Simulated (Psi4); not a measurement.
# quartet CH2NOSn at 4 levels

Wanted: a comparison of 4 runs (U-wB97X-V/def2-SVP, UDSD-PBEP86/def2-SVP, UHSE06/def2-SVP, UTPSSh/def2-SVP) of quartet CH2NOSn. 

Program for the calculation: Psi4 1.11.

2 further runs of the same task are left out: 2 set aside as unsound or not needed.

## (1) The system as given

CH2NOSn: 6 atoms, total charge 0, spin state quartet. SMILES of the parent species: `O=C=[N][SnH2]`. Geometry: relaxed at PBE0-D4/def2-TZVP. That shape belongs to the parent species and isn't relaxed for this state.

Bond lengths: O1–C2 1.169 Å, C2–N3 1.200 Å, N3–Sn4 2.028 Å, Sn4–H5 1.720 Å, Sn4–H6 1.722 Å. Angles: O1–C2–N3 177.0°, C2–N3–Sn4 143.1°, N3–Sn4–H5 103.3°, N3–Sn4–H6 104.0°, H5–Sn4–H6 112.0°.

## (2) A single-point energy at U-wB97X-V/def2-SVP (core potential) (run 1)

File input.inp:

```
memory 2200 mb

molecule {
  0 4
  O      1.570300    -2.129800     1.227400
  C      1.069400    -1.201300     0.724700
  N      0.608600    -0.217300     0.215700
  Sn    -1.068500     0.526400    -0.649600
  H     -0.474600     1.299100    -2.067100
  H     -1.663100     1.659000     0.502600
  symmetry c1
}

set {
  basis def2-SVP
  reference uks
  puream true
  e_convergence 1e-09
  d_convergence 1e-08
  scf_type pk
  dft_radial_points 99
  dft_spherical_points 590
  maxiter 100
}

energy("wb97x-v")
print_variables()
```

The run is started by

```
psi4 -i input.inp -o input.out -n 1
```

input.out:

```text
[...]
    !!!  WARNING: ECP capability is in beta. Please check occupations closely.  !!!
[...]
  Running in c1 symmetry.
[...]
  Nuclear repulsion =  157.383906890994950
[...]
  Multiplicity = 4
[...]
  Nalpha       = 24
  Nbeta        = 21
[...]
    Number of basis functions: 78
[...]
   @UKS iter   1:  -382.80787269456789   -1.52335e+00   8.78676e-03 DIIS/ADIIS
[...]
   @UKS iter  30:  -383.10572625286670   -1.46088e-11   8.40816e-09 DIIS
[...]
   @S^2 Observed:                3.771159841E+00
[...]
  @UKS Final Energy:  -383.10572625286670
   => Energetics <=
    Nuclear Repulsion Energy =            157.3839068909949503
    One-Electron Energy =                -917.4156498231216119
    Two-Electron Energy =                 404.2385857310040365
    DFT Exchange-Correlation Energy =     -27.4885654953853660
    Empirical Dispersion Energy =           0.0000000000000000
    VV10 Nonlocal Energy =                  0.1759964436413184
    Total Energy =                       -383.1057262528667025
[...]
 Multipole Moments:
 ------------------------------------------------------------------------------------
     Multipole            Electronic (a.u.)      Nuclear  (a.u.)        Total (a.u.)
 ------------------------------------------------------------------------------------
 L = 1.  Multiply by 2.5417464519 to convert [e a0] to [Debye]
 Dipole X            :        -38.1643676           38.9273594            0.7629918
 Dipole Y            :         28.2056866          -28.7790784           -0.5733917
 Dipole Z            :        -24.1586744           24.6250062            0.4663318
 Magnitude           :                                                    1.0622617
[...]
```

It took 1.9 min on 1 thread of AMD EPYC 9R45 (Zen 5), shared host; peak memory 0.93 GiB.

## (3) A single-point energy at UDSD-PBEP86/def2-SVP (core potential, density fitting for correlation) (run 2)

File ch2nosn.json:

```json
{
  "schema_name": "qcschema_input",
  "schema_version": 1,
  "molecule": {
    "schema_name": "qcschema_molecule",
    "schema_version": 2,
    "symbols": ["O", "C", "N", "Sn", "H", "H"],
    "geometry": [2.96743693, -4.0247387, 2.31944985, 2.02087312, -2.27012799, 1.36948452, 1.15008732, -0.41063749, 0.40761393, -2.01917236, 0.99475183, -1.22756609, -0.89686402, 2.45494321, -3.90625287, -3.14280352, 3.13505564, 0.94977635],
    "molecular_charge": 0,
    "molecular_multiplicity": 4,
    "fix_symmetry": "c1",
    "fix_com": true,
    "fix_orientation": true
  },
  "driver": "energy",
  "model": {
    "method": "dsd-pbep86",
    "basis": "def2-SVP"
  },
  "keywords": {
    "reference": "uks",
    "puream": true,
    "e_convergence": 1e-09,
    "d_convergence": 1e-08,
    "scf_type": "pk",
    "dft_radial_points": 99,
    "dft_spherical_points": 590,
    "num_frozen_docc": 7,
    "maxiter": 100
  }
}
```

The run is started by

```
psi4 --qcschema ch2nosn.json -n 1 --memory 2200MB
```

stdout:

```text
[...]
    !!!  WARNING: ECP capability is in beta. Please check occupations closely.  !!!
[...]
  Running in c1 symmetry.
[...]
  Nuclear repulsion =  157.383907045319347
[...]
  Multiplicity = 4
[...]
  Nalpha       = 24
  Nbeta        = 21
[...]
    Number of basis functions: 78
[...]
   @UKS iter   1:  -381.87668332703743   -1.59769e+00   7.76980e-03 DIIS/ADIIS
[...]
   @UKS iter  32:  -382.11493529428594   -1.02318e-12   7.64398e-09 DIIS
[...]
   @S^2 Observed:                3.813476577E+00
[...]
  @UKS Final Energy:  -382.11493529428594
   => Energetics <=
    Nuclear Repulsion Energy =            157.3839070453193472
    One-Electron Energy =                -916.9216860348406044
    Two-Electron Energy =                 388.7932346622014848
    DFT Exchange-Correlation Energy =     -11.3703909669661432
    Empirical Dispersion Energy =           0.0000000000000000
    VV10 Nonlocal Energy =                  0.0000000000000000
    Total Energy =                       -382.1149352942859423
[...]
 Multipole Moments:
 ------------------------------------------------------------------------------------
     Multipole            Electronic (a.u.)      Nuclear  (a.u.)        Total (a.u.)
 ------------------------------------------------------------------------------------
 L = 1.  Multiply by 2.5417464519 to convert [e a0] to [Debye]
 Dipole X            :          5.5491835           -4.5461141            1.0030694
 Dipole Y            :         20.3683360          -21.2186009           -0.8502649
 Dipole Z            :          0.9634956           -0.3371271            0.6263685
 Magnitude           :                                                    1.4565151
[...]
```

The result, in JSON:

```text
{
 "driver": "energy",
 "model": {
  "method": "dsd-pbep86",
  "basis": "def2-SVP"
 },
 "success": true,
 "return_result": -382.3983428686777,
 "properties": {
  "calcinfo_nbasis": 78,
  "calcinfo_nmo": 78,
  "calcinfo_nalpha": 24,
  "calcinfo_nbeta": 21,
  "calcinfo_natom": 6,
  "nuclear_repulsion_energy": 157.38390704531935,
  "return_energy": -382.3983428686777,
  "scf_one_electron_energy": -916.9216860348406,
  "scf_two_electron_energy": 388.7932346622015,
  "scf_xc_energy": -11.370390966966143,
  "scf_dipole_moment": [1.0030694083330003, -0.8502648912112463, 0.6263685172985904],
  "scf_total_energy": -382.11493529428594,
  "scf_iterations": 32
 }
}
```

Wall time 22 s (1 thread of AMD EPYC 9R45 (Zen 5), shared host); peak memory 0.88 GiB.

## (4) Energy and gradient at UHSE06/def2-SVP (core potential) (run 3)

File ch2nosn.xyz:

```xyz
6
CH2NOSn
O      1.570300    -2.129800     1.227400
C      1.069400    -1.201300     0.724700
N      0.608600    -0.217300     0.215700
Sn    -1.068500     0.526400    -0.649600
H     -0.474600     1.299100    -2.067100
H     -1.663100     1.659000     0.502600
```

File calc.py:

```python
import psi4

psi4.set_memory(2200000000)
psi4.set_num_threads(1)
psi4.core.set_output_file('run.log', False)

with open('ch2nosn.xyz') as f:
    atoms = ''.join(f.readlines()[2:])
molecule = psi4.geometry('0 4\n' + atoms + 'symmetry c1\nno_reorient\nno_com')

psi4.set_options({
    'basis': 'def2-SVP',
    'reference': 'uks',
    'puream': True,
    'e_convergence': 1e-09,
    'd_convergence': 1e-08,
    'scf_type': 'pk',
    'dft_radial_points': 99,
    'dft_spherical_points': 590,
    'maxiter': 100,
})

e, wfn = psi4.gradient("hse06", return_wfn=True)
print('gradient / Eh bohr^-1')
print(e.np.round(6))
print(f'energy = {wfn.energy():.10f} Eh')
```

The run is started by

```
python calc.py
```

run.log:

```text
[...]
    !!!  WARNING: ECP capability is in beta. Please check occupations closely.  !!!
[...]
  Running in c1 symmetry.
[...]
  Nuclear repulsion =  157.383906890994979
[...]
  Multiplicity = 4
[...]
  Nalpha       = 24
  Nbeta        = 21
[...]
    Number of basis functions: 78
[...]
   @UKS iter   1:  -382.68726040428749   -9.97183e-01   1.03350e-02 ADIIS/DIIS
[...]
   @UKS iter  22:  -383.03692287824975   -9.32232e-12   7.36140e-09 DIIS
[...]
   @S^2 Observed:                3.763761126E+00
[...]
  @UKS Final Energy:  -383.03692287824975
   => Energetics <=
    Nuclear Repulsion Energy =            157.3839068909949788
    One-Electron Energy =                -917.7007299174724722
    Two-Electron Energy =                 407.9890645687777919
    DFT Exchange-Correlation Energy =     -30.7091644205500138
    Empirical Dispersion Energy =           0.0000000000000000
    VV10 Nonlocal Energy =                  0.0000000000000000
    Total Energy =                       -383.0369228782497544
[...]
  -Total Gradient:
     Atom            X                  Y                   Z
    ------   -----------------  -----------------  -----------------
       1        0.007953953077     0.025415905770    -0.008299519183
       2       -0.048237926452     0.022017393734    -0.020179081896
       3       -0.036020433996    -0.022332126391    -0.008074425093
       4        0.088914686203    -0.015759850746     0.041081503396
       5       -0.008734769477    -0.003723316756     0.001070929549
       6       -0.003895582620    -0.005648397537    -0.005594879872
[...]
```

The script printed:

```text
gradient / Eh bohr^-1
[[ 0.007954  0.025416 -0.0083  ]
 [-0.048238  0.022017 -0.020179]
 [-0.03602  -0.022332 -0.008074]
 [ 0.088915 -0.01576   0.041082]
 [-0.008735 -0.003723  0.001071]
 [-0.003896 -0.005648 -0.005595]]
energy = -383.0369228782 Eh
```

It took 46 s on 1 thread of AMD EPYC 9R45 (Zen 5), shared host; peak memory 0.92 GiB.

## (5) Energy and gradient at UTPSSh/def2-SVP (core potential) (run 4)

File ch2nosn.inp:

```
memory 2200 MB

molecule mol {
  0 4
  O      1.570300    -2.129800     1.227400
  C      1.069400    -1.201300     0.724700
  N      0.608600    -0.217300     0.215700
  Sn    -1.068500     0.526400    -0.649600
  H     -0.474600     1.299100    -2.067100
  H     -1.663100     1.659000     0.502600
  units angstrom
  symmetry c1
}

set basis def2-SVP
set reference uks
set puream true
set e_convergence 1e-09
set d_convergence 1e-08
set scf_type pk
set dft_radial_points 99
set dft_spherical_points 590
set maxiter 100

E, wfn = gradient('tpssh', return_wfn=True)
oeprop(wfn, 'QUADRUPOLE', 'WIBERG_LOWDIN_INDICES', 'LOWDIN_CHARGES', title='TPSSH')
print_variables()
```

The run is started by

```
psi4 -i ch2nosn.inp -o ch2nosn.out -n 1
```

ch2nosn.out:

```text
[...]
    !!!  WARNING: ECP capability is in beta. Please check occupations closely.  !!!
[...]
  Running in c1 symmetry.
[...]
  Nuclear repulsion =  157.383906890994950
[...]
  Multiplicity = 4
[...]
  Nalpha       = 24
  Nbeta        = 21
[...]
    Number of basis functions: 78
[...]
   @UKS iter   1:  -382.81488073065424   -9.61751e-01   1.01756e-02 DIIS/ADIIS
[...]
   @UKS iter  21:  -383.14289852290636   -1.09708e-11   8.38981e-09 DIIS
[...]
   @S^2 Observed:                3.760949611E+00
[...]
  @UKS Final Energy:  -383.14289852290636
   => Energetics <=
    Nuclear Repulsion Energy =            157.3839068909949503
    One-Electron Energy =                -917.7384061028852784
    Two-Electron Energy =                 412.9980218073745277
    DFT Exchange-Correlation Energy =     -35.7864211183905425
    Empirical Dispersion Energy =           0.0000000000000000
    VV10 Nonlocal Energy =                  0.0000000000000000
    Total Energy =                       -383.1428985229063642
[...]
  -Total Gradient:
     Atom            X                  Y                   Z
    ------   -----------------  -----------------  -----------------
       1        0.000730792616     0.038571259677    -0.015690960893
       2       -0.044179712191     0.015924134798    -0.016249336554
       3       -0.032655667002    -0.030022872597    -0.004179328134
       4        0.089694303425    -0.012822151080     0.040671832850
       5       -0.009633188491    -0.004763006429     0.001632291431
       6       -0.003964042213    -0.006885079421    -0.006185081062
[...]
```

Wall time 57 s (1 thread of AMD EPYC 9R45 (Zen 5), shared host); peak memory 1 GiB.

## (6) All runs side by side

| run | level | frozen core orbitals | fitting correlation | energy (Eh) | dipole moment (D) | HOMO energy (eV) | ⟨S²⟩ | wall time |
| --- | --- | --- | --- | --- | --- | --- | --- | --- |
| 1 | U-wB97X-V/def2-SVP (core potential) | 0 | – | -383.105726 | 2.70 | -3.90 | 3.771 | 1.9 min |
| 2 | UDSD-PBEP86/def2-SVP (core potential, density fitting for correlation) | 7 | density fitting | -382.398343 | – | -3.33 | 3.813 | 22 s |
| 3 | UHSE06/def2-SVP (core potential) | 0 | – | -383.036923 | 1.53 | -1.98 | 3.764 | 46 s |
| 4 | UTPSSh/def2-SVP (core potential) | 0 | – | -383.142899 | 1.42 | -1.91 | 3.761 | 57 s |

## (7) Summary of results

| quantity | value |
| --- | --- |
| run 4: total energy | -383.14290 Eh |
| run 4: dipole moment | 1.42 D |
| run 4: HOMO energy (highest over α and β) | -1.91 eV |
| run 4: ⟨S²⟩ | 3.761 |
| run 4: largest force on an atom | 5.107 eV/Å |

Over runs 1, 3, 4 the dipole moment (its size) runs from 1.42 D (UTPSSh/def2-SVP) to 2.70 D (U-wB97X-V/def2-SVP). Totals of different functionals can't be ranked against each other. All runs together took 4 min, the longest 1.9 min.
